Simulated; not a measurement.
# Palladium, omega (AlB2-type) under PBE: from relaxation to bulk modulus

What does PBE give for palladium in the omega (AlB2-type) structure? We relax it, solve it on a dense k-mesh, then scale the cell to 7 volumes from 88 to 112 % of the relaxed one and try a fit of the equation of state. The start is ferromagnetic. The k-meshes are 8×8×12 for the relaxation; 11×11×15 for the dense run; 9×9×13 for the volumes.

Method: DFT PBE, plane waves (420 eV) with PAW, scalar-relativistic.

## (1) The structure to begin with

It takes space group P6/mmm (No. 191, hexagonal). Conventional cell: a = 4.365 Å, b = 4.365 Å, c = 2.676 Å, α = 90.00°, β = 90.00°, γ = 120.00°. Pd (site symmetry 6/mmm) is surrounded by 14 Pd at 2.68 to 2.85 Å. Pd (site symmetry -6m2) is surrounded by 11 Pd at 2.52 to 2.85 Å.

Coordinates:

```cif
data_structure
_symmetry_space_group_name_H-M 'P6/mmm'
_symmetry_Int_Tables_number 191
_cell_length_a 4.3647
_cell_length_b 4.3647
_cell_length_c 2.6755
_cell_angle_alpha 90.000
_cell_angle_beta 90.000
_cell_angle_gamma 120.000
_cell_volume 44.14
loop_
_atom_site_label
_atom_site_type_symbol
_atom_site_symmetry_multiplicity
_atom_site_Wyckoff_symbol
_atom_site_fract_x
_atom_site_fract_y
_atom_site_fract_z
_atom_site_occupancy
Pd1 Pd 1 a 0.00000 0.00000 0.00000 1
Pd2 Pd 2 d 0.33333 0.66667 0.50000 1
```

Starting moments (μB): +0.5 ×3.

## (2) Geometry optimisation

The input, input.yaml:

```yaml
crystal:
  lattice:
    - [4.3646624039, 0.0, 0.0]
    - [-2.182331202, 3.7799085207, 0.0]
    - [0.0, 0.0, 2.6755380536]
  atoms:
    - { symbol: Pd, position: [0.0, 0.0, 0.0], spin: 0.5 }
    - { symbol: Pd, position: [0.3333333333, 0.6666666667, 0.5], spin: 0.5 }
    - { symbol: Pd, position: [0.6666666667, 0.3333333333, 0.5], spin: 0.5 }
hamiltonian:
  xc: pbe
  pseudopotentials:
    kind: paw
    paw:
      Pd: "pseudopotentials/Pd.paw"
basis:
  ecutwfc: 420
  fft_grid_basis: typed
kpoints:
  mp_grid: { grid: [8, 8, 12], shift: [0, 0, 0] }
magnetization:
  spin_polarized: true
scf:
  occupations: { method: fermi_dirac, width: 0.05 }
relax:
  max_steps: 60
  f_tol: 0.01
  cell: {}
output:
  write_density: true
  write_potential: true
  elf: true
  volumetric_format: npy
```

Started as:

```
dft run input.yaml --threads 1 --pin off --max-ram 3584MiB --backend cpu --events-out ev --progress --plain --runs-dir out
```

What it wrote:

```text
Engine: dft, x86_64-unknown-linux-gnu
Pseudopotentials: kind: paw
Pseudopotential: Pd, paw, valence charge 18, recommended cutoff 420 eV (normal), <dir>
Functional definition: PBE
  parameter kappa = 0.804
  parameter beta = 0.06672455060314922
  exchange = pbe_x(kappa = kappa, mu = beta*pi^2/3)
  correlation = pbe_c(beta = beta)
Crystal: 3 atoms, lattice volume = 44.141 Å³
Basis set: ecut = 420 eV, 903 PW (Γ), exchange–correlation on 60×60×36 points (8 copies of the dense FFT grid, shifted against one another)
Bands: 34, of which v1, the nominal top of the filled ones, is band 27 counted from 1 (26 counted from 0)
Symmetry: 24 space group operations
Space group: P6/mmm (ITA 191), of the structure as read, at distance tolerance 3.5e-5 Å
Magnetic group: BNS 191.233 (UNI 1463), of the structure as read, at distance tolerance 3.5e-5 Å
k-points: 70 of 768
Non-local potential: Pd, projectors of the file, l = 0: 2, l = 1: 2, l = 2: 2, l = 3: 1
PAW form: soft (Blöchl's): semilocal exchange-correlation on the pseudo side does not see the compensation charge
PAW one-centre angular grid: Pd, 590 points (default); XC on 64 Gauss nodes
Initial density: superposition of atomic densities (chi_scale 0.1, normalization cell)
Starting moments: Σ|m| = 1.5 μB on 3 of 3 sites
Initial wavefunctions: pseudopotential atomic-orbital guess
Functional: x = pbe(κ = 0.804, μ = 0.2195149727645171), c = pbe(β = 0.06672455060314922)
SCF iter   1: F=—  HF=-20920.722574 eV  |F-HF|=—  |Δ(HF+E_count)|=         —  Δρ=8.63e-2 (↑8.63e-2 ↓6.66e-2)  dr2=1.00e1  dr2_m=8.88e-2  M=0.925 μB ∫|m|=0.942 μB  β_m=0.30  ethr=3.10e-3  ⟨swp⟩=5.9  Hψ=18311  notcnv=0  defer=8
preconditioner: auto → none  [metal: Δε(μ)=0.001 eV  Ē_g=9.875 eV  σ=0.050 eV  W_gap=0.01  n_scr=8 (ndim 8)  ℏωp=30.6 eV  f_vac=0.000  D(μ)=4.79/eV (n_scr^D=68)  sad-step TF]
SCF iter   2: F=—  HF=-20918.989074 eV  |F-HF|=—  |Δ(HF+E_count)|=    1.73e0  Δρ=5.18e-2 (↑5.18e-2 ↓3.93e-2)  dr2=3.47e0  dr2_m=4.71e-2  M=0.888 μB ∫|m|=0.916 μB  β_m=0.30  ethr=3.10e-3  ⟨swp⟩=2.0  Hψ=8393  notcnv=0  defer=165
SCF iter   3: F=—  HF=-20918.133253 eV  |F-HF|=—  |Δ(HF+E_count)|=   8.56e-1  Δρ=2.27e-2 (↑1.70e-2 ↓2.27e-2)  dr2=4.61e-1  dr2_m=5.21e-2  M=0.709 μB ∫|m|=0.751 μB  β_m=0.30  ethr=3.10e-3  ⟨swp⟩=2.1  Hψ=7747  notcnv=0  defer=165
SCF iter   4: F=—  HF=-20918.131130 eV  |F-HF|=—  |Δ(HF+E_count)|=   2.12e-3  Δρ=1.94e-2 (↑1.23e-2 ↓1.94e-2)  dr2=4.20e-1  dr2_m=1.55e-2  M=0.830 μB ∫|m|=0.865 μB  β_m=0.30  ethr=8.55e-4  ⟨swp⟩=2.0  Hψ=6569  notcnv=0  defer=173
SCF iter   5: F=—  HF=-20918.117281 eV  |F-HF|=—  |Δ(HF+E_count)|=   1.38e-2  Δρ=7.06e-3 (↑7.06e-3 ↓6.79e-3)  dr2=1.94e-2  dr2_m=1.63e-2  M=0.710 μB ∫|m|=0.751 μB  β_m=0.30  ethr=7.79e-4  ⟨swp⟩=2.0  Hψ=5319  notcnv=0  defer=174
SCF iter   6: F=—  HF=-20918.118800 eV  |F-HF|=—  |Δ(HF+E_count)|=   1.52e-3  Δρ=4.97e-3 (↑4.92e-3 ↓4.97e-3)  dr2=3.48e-4  dr2_m=9.63e-3  M=0.694 μB ∫|m|=0.735 μB  β_m=0.30  ethr=3.59e-5  ⟨swp⟩=1.0  Hψ=4992  notcnv=0  defer=175
SCF iter   7: F=—  HF=-20918.121201 eV  |F-HF|=—  |Δ(HF+E_count)|=   2.40e-3  Δρ=4.10e-3 (↑3.97e-3 ↓4.10e-3)  dr2=4.74e-4  dr2_m=6.51e-3  M=0.671 μB ∫|m|=0.711 μB  β_m=0.30  ethr=6.44e-7  ⟨swp⟩=2.0  Hψ=8342  notcnv=0  defer=175
Mixer restart at iter 7: flushing history
spin-set hold released at iteration 7 (site moments contracting): the magnetisation degrees of freedom join the quasi-Newton model from the next iteration; the mixer history was flushed
SCF iter   8: F=—  HF=-20918.122323 eV  |F-HF|=—  |Δ(HF+E_count)|=   1.12e-3  Δρ=3.88e-3 (↑3.87e-3 ↓3.88e-3)  dr2=3.31e-3  dr2_m=5.63e-3  M=0.633 μB ∫|m|=0.674 μB  β_m=0.65  ethr=6.44e-7  ⟨swp⟩=2.0  Hψ=6625  notcnv=0  defer=175
SCF iter   9: F=—  HF=-20918.134681 eV  |F-HF|=—  |Δ(HF+E_count)|=   1.24e-2  Δρ=8.82e-3 (↑6.02e-3 ↓8.82e-3)  dr2=1.52e-1  dr2_m=2.47e-3  M=0.618 μB ∫|m|=0.655 μB  β_m=0.08  ethr=6.44e-7  ⟨swp⟩=3.0  Hψ=10169  notcnv=0  defer=175  recentre
SCF iter  10: F=—  HF=-20918.123057 eV  |F-HF|=—  |Δ(HF+E_count)|=   1.16e-2  Δρ=2.97e-3 (↑2.97e-3 ↓2.97e-3)  dr2=4.11e-5  dr2_m=3.56e-3  M=0.602 μB ∫|m|=0.641 μB  β_m=0.18  ethr=6.44e-7  ⟨swp⟩=2.4  Hψ=10117  notcnv=0  defer=175
SCF iter  11: F=—  HF=-20918.124926 eV  |F-HF|=—  |Δ(HF+E_count)|=   1.87e-3  Δρ=1.81e-3 (↑1.79e-3 ↓1.81e-3)  dr2=9.95e-4  dr2_m=1.17e-3  M=0.507 μB ∫|m|=0.540 μB  β_m=0.31  ethr=7.60e-8  ⟨swp⟩=2.0  Hψ=8852  notcnv=0  defer=175
SCF iter  12: F=—  HF=-20918.126130 eV  |F-HF|=—  |Δ(HF+E_count)|=   1.20e-3  Δρ=1.09e-3 (↑1.09e-3 ↓6.21e-4)  dr2=1.19e-4  dr2_m=2.68e-4  M=0.356 μB ∫|m|=0.380 μB  β_m=0.65  ethr=7.60e-8  ⟨swp⟩=2.3  Hψ=8565  notcnv=0  defer=175
SCF iter  13: F=-20918.126020 eV  HF=-20918.126167 eV  |F-HF|=1.47e-4  |Δ(HF+E_count)|=   3.63e-5  Δρ=7.39e-4 (↑4.53e-4 ↓7.39e-4)  dr2=2.05e-4  dr2_m=1.22e-4  M=0.268 μB ∫|m|=0.286 μB  β_m=0.83  ethr=7.60e-8  ⟨swp⟩=2.0  Hψ=8323  notcnv=0  defer=175
SCF iter  14: F=-20918.126203 eV  HF=-20918.126212 eV  |F-HF|=9.07e-6  |Δ(HF+E_count)|=   4.59e-5  Δρ=5.57e-4 (↑5.57e-4 ↓4.46e-4)  dr2=4.06e-5  dr2_m=9.29e-5  M=0.256 μB ∫|m|=0.272 μB  β_m=0.50  ethr=7.60e-8  ⟨swp⟩=2.0  Hψ=7811  notcnv=0  defer=175
SCF iter  15: F=-20918.126367 eV  HF=-20918.126386 eV  |F-HF|=1.87e-5  |Δ(HF+E_count)|=   1.73e-4  Δρ=4.20e-4 (↑4.20e-4 ↓2.49e-4)  dr2=3.37e-5  dr2_m=4.17e-5  M=0.190 μB ∫|m|=0.201 μB  β_m=0.69  ethr=7.52e-8  ⟨swp⟩=2.0  Hψ=8086  notcnv=0  defer=175
SCF iter  16: F=-20918.126515 eV  HF=-20918.126519 eV  |F-HF|=3.82e-6  |Δ(HF+E_count)|=   1.33e-4  Δρ=2.11e-4 (↑2.11e-4 ↓1.72e-4)  dr2=8.89e-6  dr2_m=1.16e-5  M=0.098 μB ∫|m|=0.103 μB  β_m=0.76  ethr=6.24e-8  ⟨swp⟩=2.0  Hψ=8418  notcnv=0  defer=175
SCF iter  17: F=-20918.126559 eV  HF=-20918.126561 eV  |F-HF|=1.36e-6  |Δ(HF+E_count)|=   4.21e-5  Δρ=7.68e-5 (↑7.68e-5 ↓5.26e-5)  dr2=2.22e-6  dr2_m=8.41e-7  M=0.022 μB ∫|m|=0.023 μB  β_m=0.88  ethr=1.65e-8  ⟨swp⟩=2.3  Hψ=8592  notcnv=0  defer=175
SCF iter  18: F=-20918.126562 eV  HF=-20918.126562 eV  |F-HF|=2.21e-7  |Δ(HF+E_count)|=   1.38e-6  Δρ=3.16e-5 (↑3.16e-5 ↓1.28e-5)  dr2=3.00e-7  dr2_m=1.68e-7  M=-0.013 μB ∫|m|=0.014 μB  β_m=0.83  ethr=4.10e-9  ⟨swp⟩=2.1  Hψ=8503  notcnv=0  defer=175
SCF iter  19: F=-20918.126563 eV  HF=-20918.126563 eV  |F-HF|=6.41e-8  |Δ(HF+E_count)|=   7.40e-7  Δρ=8.53e-6 (↑8.53e-6 ↓4.65e-6)  dr2=7.22e-8  dr2_m=5.20e-9  M=-0.002 μB ∫|m|=0.002 μB  β_m=0.80  ethr=1.85e-10  ⟨swp⟩=5.2  Hψ=27355  notcnv=0
SCF iter  20: F=-20918.126563 eV  HF=-20918.126563 eV  |F-HF|=7.86e-9  |Δ(HF+E_count)|=   1.26e-8  Δρ=3.42e-6 (↑2.44e-6 ↓3.42e-6)  dr2=9.46e-9  dr2_m=4.93e-10  M=-0.000 μB ∫|m|=0.000 μB  β_m=0.76  ethr=1.34e-10  ⟨swp⟩=6.4  Hψ=23018  notcnv=0
SCF iter  21: F=-20918.126563 eV  HF=-20918.126563 eV  |F-HF|=6.07e-9  |Δ(HF+E_count)|=  1.16e-10  Δρ=2.27e-6 (↑2.27e-6 ↓1.04e-6)  dr2=6.58e-9  dr2_m=2.08e-10  M=0.000 μB ∫|m|=0.000 μB  β_m=0.64  ethr=1.75e-11  ⟨swp⟩=6.0  Hψ=22435  notcnv=0
SCF iter  22: F=-20918.126563 eV  HF=-20918.126563 eV  |F-HF|=3.46e-10  |Δ(HF+E_count)|=  3.86e-10  Δρ=1.12e-6 (↑1.12e-6 ↓4.06e-7)  dr2=4.78e-10  dr2_m=9.83e-11  M=0.000 μB ∫|m|=0.000 μB  β_m=0.65  ethr=1.22e-11  ⟨swp⟩=5.0  Hψ=18969  notcnv=0
SCF iter  23: F=-20918.126563 eV  HF=-20918.126563 eV  |F-HF|=4.00e-11  |Δ(HF+E_count)|=  2.55e-11  Δρ=5.78e-7 (↑5.78e-7 ↓2.81e-7)  dr2=7.83e-11  dr2_m=3.58e-11  M=0.000 μB ∫|m|=0.000 μB  ethr=1.00e-12  ⟨swp⟩=4.5  Hψ=17237  notcnv=0
at 1 of the mixer's solves, the last at iteration 12, it left a direction of its history that read negative out of its fit and stepped the other way along it
WARN: the starting moments were not kept: the SCF closed with an absolute magnetisation of 9.6e-5 μB, where they sum to 1.5 μB in size (3 sites). That is at most 0.1 of that sum. Measured as dr2_m measures the in/out step, that magnetisation stands 2.4e-9 eV from none, at or under the dr2_threshold of 1.0e-7 eV: it is no larger than a step whose dr2_m would equal this threshold. The system may hold no moment; this SCF shows only that its start led to no more than that. To try another start: raise the starting moments (crystal.atoms[].spin, magnetization.per_species, magnetization.initial_magnetization, or on a non-collinear deck that types none of these the spinor_matrix: blocks that start its atoms; where the total moment is fixed, keep their sum and leave initial_magnetization as it is; typed ones take the place of any that the run laid by itself, positive ones on a crystal's lanthanoids without a Hubbard term where scf.initial_density.shell_occupations: [] is typed) or, if the notice of its spin-set hold's release reads "site moments contracting" or "site moments show no strong build", lengthen the hold (scf.mixing.spin_hold: { on: { confirm: 4 } }). Each may lead to a state that holds a moment. A second SCF, from the converged charge density, with the starting moments and any scf.initial_density.shell_occupations laid on it anew, would have followed, and was not run: the deck does not ask for one (magnetization.retry_lost_moments is false, the default). To let it run, set magnetization.retry_lost_moments: true and run the deck again, where that key's refused combinations let it; where memory then withholds it, that run's warning says so.
SCF 1 converged in 23 iterations: F = -20918.126563 eV  dr2 = 7.83e-11
relax step   1: F+E_penalty+E_count = -20918.12656277 eV  Δ(F+E_penalty+E_count) = +0.000e0 eV  max|allowed force component| = 1.480e-16 eV/Å  Δτ_max = 0.0000 Å  P = +12.192 GPa  Ω = 44.141 Å³  (23 SCF iters, dr2 threshold 1.00e-7 eV, accepted)
[... 29 lines left out ...]
relax step   2: F+E_penalty+E_count = -20918.22254361 eV  Δ(F+E_penalty+E_count) = -9.598e-2 eV  max|allowed force component| = 5.551e-17 eV/Å  Δτ_max = 0.0000 Å  P = -5.461 GPa  Ω = 48.826 Å³  energy of the carried Pulay correction = -2.209e-3 eV  (15 SCF iters, dr2 threshold 3.00e-7 eV, accepted)
[... 21 lines left out ...]
relax step   3: F+E_penalty+E_count = -20918.25421310 eV  Δ(F+E_penalty+E_count) = -3.167e-2 eV  max|allowed force component| = 4.009e-17 eV/Å  Δτ_max = 0.0000 Å  P = -1.065 GPa  Ω = 47.330 Å³  energy of the carried Pulay correction = -1.534e-3 eV  (11 SCF iters, dr2 threshold 3.00e-7 eV, accepted)
[... 19 lines left out ...]
relax step   4: F+E_penalty+E_count = -20918.25556758 eV  Δ(F+E_penalty+E_count) = -1.354e-3 eV  max|allowed force component| = 6.168e-17 eV/Å  Δτ_max = 0.0000 Å  P = +0.081 GPa  Ω = 46.986 Å³  energy of the carried Pulay correction = -1.377e-3 eV  (9 SCF iters, dr2 threshold 3.00e-7 eV, accepted)
[... 19 lines left out ...]
relax step   5: F+E_penalty+E_count = -20918.25558243 eV  Δ(F+E_penalty+E_count) = -1.485e-5 eV  max|allowed force component| = 2.776e-17 eV/Å  Δτ_max = 0.0000 Å  P = +0.002 GPa  Ω = 47.009 Å³  energy of the carried Pulay correction = -1.388e-3 eV  (9 SCF iters, dr2 threshold 6.27e-8 eV, accepted)
[... 13 lines left out ...]
relax step   6: F+E_penalty+E_count = -20918.25652926 eV  Δ(F+E_penalty+E_count) = -9.468e-4 eV  max|allowed force component| = 1.542e-17 eV/Å  Δτ_max = 0.0000 Å  P = -0.027 GPa  Ω = 47.009 Å³  stress off target by 2.75e-2 GPa  SCF on the basis re-selected at this cell (its energy is not comparable with the rows above)  (6 SCF iters)
basis re-selected at this cell: Δ(F+E_penalty+E_count) = -9.468e-4 eV, ΔP = -0.029 GPa vs the last step (what re-selecting the basis moved, of the pressure what is left beyond the Pulay correction that the steps carried, after the strain that the cell walked since its last selection, with what the two solves' SCF thresholds leave and, on support functions, any second-order correction that the steps lacked; it is no measure of the basis error at this ecutwfc). The dense FFT grid was sized anew with the basis: this SCF ran on 32×32×18 points, the steps before it on 30×30×18, so part of this shift can come from that change (see relax.cell in the input reference). This SCF's stress stands 2.75e-2 GPa from its target on what of the cell is left free (relax.cell.stress_tol is 5.00e-2 GPa) and its largest allowed force component is 1.54e-17 eV/Å (relax.f_tol is 1.00e-2 eV/Å): within both
SCF converged after 6 iterations
Magnetization: -0.0001 μB (27.0000 up, 27.0000 down)
Absolute magnetization: 0.0001 μB (∫|ρ↑−ρ↓|, with the PAW one-centre terms)
Spin contamination: 0.0000 ħ² per cell (⟨S²⟩ above its minimum at these occupations)
Per-site moments (μB) at R_I (Å): [(-4.0569574992069756e-5, 1.102682807060042), (-2.8561793140584243e-5, 1.0731892336340338), (-2.8561793140417503e-5, 1.0731892336340338)]
Free energy (F): -20918.256529 eV
Harris-Foulkes:  -20918.256529 eV  (|F-HF|=1.09e-11)
Internal energy: -20918.203479 eV  (E = F + TS)
E sigma→0 (E₀):  -20918.230004 eV
Entropy (-TS):   -0.053051 eV (-17.684 meV/atom)
Fermi energy:    18.255333 eV
--- Per-component energies (eV) ---
  E_band       = -481.737528
  E_kinetic    = 1539.647566
  E_local      = -5526.457997  (includes V_loc(G=0)·N_el)
  E_nonlocal   = 652.226598
  E_hartree    = 2237.550599
  E_xc         = -505.004533
  E_vxc        = -633.461511  (∫ρ·V_xc dr)
  E_paw        = -11251.063556  (= ΣΔE_a)
  E_vpaw       = -988.794062  (= ΣTr[D̂ρ^β])
  E_aug_tail   = 0.000605  (compensation charges beyond the density's cutoff)
  E_ewald      = -8065.102761
  E_smearing   = -0.053051  (= −TS)
  E_closure    = -0.000000  (closes the sum)
  Σ components = -20918.256529   (vs F -20918.256529, Δ=0.00e0)
--- Forces (eV/Å), atoms counted from 1 ---
  atom   1  Pd     0.00000000     0.00000000     0.00000000
  atom   2  Pd    -0.00000000    -0.00000000     0.00000000
  atom   3  Pd     0.00000000     0.00000000    -0.00000000
  max |Σ_I F_I| component: 9.25e-18 eV/Å
--- Stress (GPa, compression-positive) ---
       -0.026612      -0.000000      -0.000000
       -0.000000      -0.026612      -0.000000
        0.000000      -0.000000      -0.027526
  P = ⅓ Tr σ = -0.0269 GPa (-0.269 kbar)
--- Band table (eV; the first three rows and the last of 140) ---
  k-point 0 ↑: bands = ["-65.7555", "-65.6972", "-65.4684", "-31.5826", "-31.5826", "-31.3534", "-31.3534", "-31.3405", "-31.2858", "-31.1275", "-31.1275", "-31.1129", "11.5701", "13.4710", "14.8516", "15.2598", "15.2717", "15.2717", "15.3266", "15.3266", "16.1101", "16.1101", "16.8011", "16.8011", "16.9442", "16.9442", "18.3896", "18.3896", "25.5304", "25.5304", "25.5419", "25.5419", "26.1149", "26.4002"]
[... 3 lines left out ...]
--- Relaxed structure (5 steps of the walk, 5 accepted, 1 SCFs on fresh bases) ---
  F+E_penalty+E_count = -20918.25652926 eV   max|allowed force component| = 1.542e-17 eV/Å   (the final SCF, on the basis selected at the relaxed cell)
  cell:  # Å, volume = 47.0092 Å³
    - [4.506226130400128, 2.980396700471914e-11, 1.5064074787640506e-33]
    - [-2.253113065225875, 3.902506304108857, -9.935224240073609e-34]
    - [8.50525590976869e-34, 7.290219351230307e-35, 2.6731704413576773]
  atoms:
    - { symbol: Pd, position: [6.858065248982035e-35, -1.118108082174355e-34, -8.248040893959307e-36] }
    - { symbol: Pd, position: [0.33333333333333337, 0.6666666666666666, 0.5000000000000001] }
    - { symbol: Pd, position: [0.6666666666666667, 0.3333333333333333, 0.5000000000000001] }
```

Wall time 2.9 min (1 thread of Intel Xeon Platinum 8259CL at 2.50GHz (Skylake/Cascade Lake), shared host); peak memory 0.54 GiB.

Relaxation path:

```tsv
step	energy change (meV/atom)	largest force (eV/Å)	pressure (GPa)	volume (Å³/atom)
1	0.00	0.0000	12.19	14.714
2	-31.99	0.0000	-5.46	16.275
3	-42.55	0.0000	-1.06	15.777
4	-43.00	0.0000	0.08	15.662
5	-43.01	0.0000	0.00	15.670
6	-43.32	0.0000	-0.03	15.670
```

Steps that repeat a cell are solved on a basis chosen anew, so their changes of energy are no gain of the relaxation.

Changes in the cell that was computed:

|  | before | after | change |
| --- | --- | --- | --- |
| a (Å) | 4.365 | 4.506 | +3.2 % |
| b (Å) | 4.365 | 4.506 | +3.2 % |
| c (Å) | 2.676 | 2.673 | -0.1 % |
| volume (Å³/atom) | 14.714 | 15.670 | +6.5 % |
| shortest distance (Å) | 2.520 | 2.602 | +3.2 % |
| space group (spins left aside) | P6/mmm | P6/mmm | same |

## (3) Dense single point

The input, input.yaml:

```yaml
crystal:
  lattice:
    - [4.5062261304, 0.0, 0.0]
    - [-2.2531130652, 3.9025063041, 0.0]
    - [0.0, 0.0, 2.6731704414]
  atoms:
    - { symbol: Pd, position: [0.0, 1.0, 1.0], spin: 0.5 }
    - { symbol: Pd, position: [0.3333333333, 0.6666666667, 0.5], spin: 0.5 }
    - { symbol: Pd, position: [0.6666666667, 0.3333333333, 0.5], spin: 0.5 }
hamiltonian:
  xc: pbe
  pseudopotentials:
    kind: paw
    paw:
      Pd: "pseudopotentials/Pd.paw"
basis:
  ecutwfc: 420
  fft_grid_basis: typed
kpoints:
  mp_grid: { grid: [11, 11, 15], shift: [0, 0, 0] }
magnetization:
  spin_polarized: true
scf:
  occupations: { method: fermi_dirac, width: 0.05 }
```

Started as:

```
dft run input.yaml --threads 1 --pin off --max-ram 3584MiB --backend cpu --events-out ev --progress --plain --runs-dir out
```

What it wrote, shortened:

```text
[...]
[... 3 set-up lines as earlier in the session ...]
[...]
Crystal: 3 atoms, lattice volume = 47.009 Å³
Basis set: ecut = 420 eV, 927 PW (Γ)
Bands: 34, of which v1, the nominal top of the filled ones, is band 27 counted from 1 (26 counted from 0)
[... 1 set-up line as earlier in the session ...]
Space group: P6/mmm (ITA 191), of the structure as read, at distance tolerance 3.6e-5 Å
Magnetic group: BNS 191.233 (UNI 1463), of the structure as read, at distance tolerance 3.6e-5 Å
k-points: 128 of 1815
[...]
Starting moments: Σ|m| = 1.5 μB on 3 of 3 sites
[...]
SCF iter   1: F=—  HF=-20920.980174 eV  |F-HF|=—  |Δ(HF+E_count)|=         —  Δρ=8.43e-2 (↑8.43e-2 ↓6.66e-2)  dr2=1.08e1  dr2_m=7.49e-2  M=0.986 μB ∫|m|=1.005 μB  β_m=0.30  ethr=3.10e-3  ⟨swp⟩=5.8  Hψ=34220  notcnv=0  defer=39
[...]
spin=Collinear: Kerker preconditioning applied to the charge; magnetization (m = ρ↑ − ρ↓) channel mixes plain (no charge-response kernel on spin).
[...]
SCF iter  16: F=-20918.249848 eV  HF=-20918.249848 eV  |F-HF|=0.00e0  |Δ(HF+E_count)|=  1.56e-10  Δρ=2.57e-7 (↑2.57e-7 ↓1.03e-7)  dr2=1.67e-11  dr2_m=7.40e-12  M=-0.000 μB ∫|m|=0.000 μB  ethr=1.00e-12  ⟨swp⟩=2.0  Hψ=16740  notcnv=0
[...]
WARN: the starting moments were not kept: the SCF closed with an absolute magnetisation of 4.5e-5 μB, where they sum to 1.5 μB in size (3 sites). That is at most 0.1 of that sum. Measured as dr2_m measures the in/out step, that magnetisation stands 5.1e-10 eV from none, at or under the [...]
SCF converged after 16 iterations
Magnetization: -0.0000 μB (27.0000 up, 27.0000 down)
Absolute magnetization: 0.0000 μB (∫|ρ↑−ρ↓|, with the PAW one-centre terms)
Spin contamination: 0.0000 ħ² per cell (⟨S²⟩ above its minimum at these occupations)
Per-site moments (μB) at R_I (Å): [(-1.529057417101544e-5, 1.1026828070775), (-1.4006006177715384e-5, 1.0731892336307518), (-1.400600617775395e-5, 1.0731892336307518)]
Free energy (F): -20918.249848 eV
[...]
E sigma→0 (E₀):  -20918.222121 eV
Entropy (-TS):   -0.055454 eV (-18.485 meV/atom)
Fermi energy:    18.261359 eV
[...]
```

It took 42 s on 1 thread of Intel Xeon Platinum 8259CL at 2.50GHz (Skylake/Cascade Lake), shared host; peak memory 0.61 GiB.

(Part 1 of 2 ends here.)
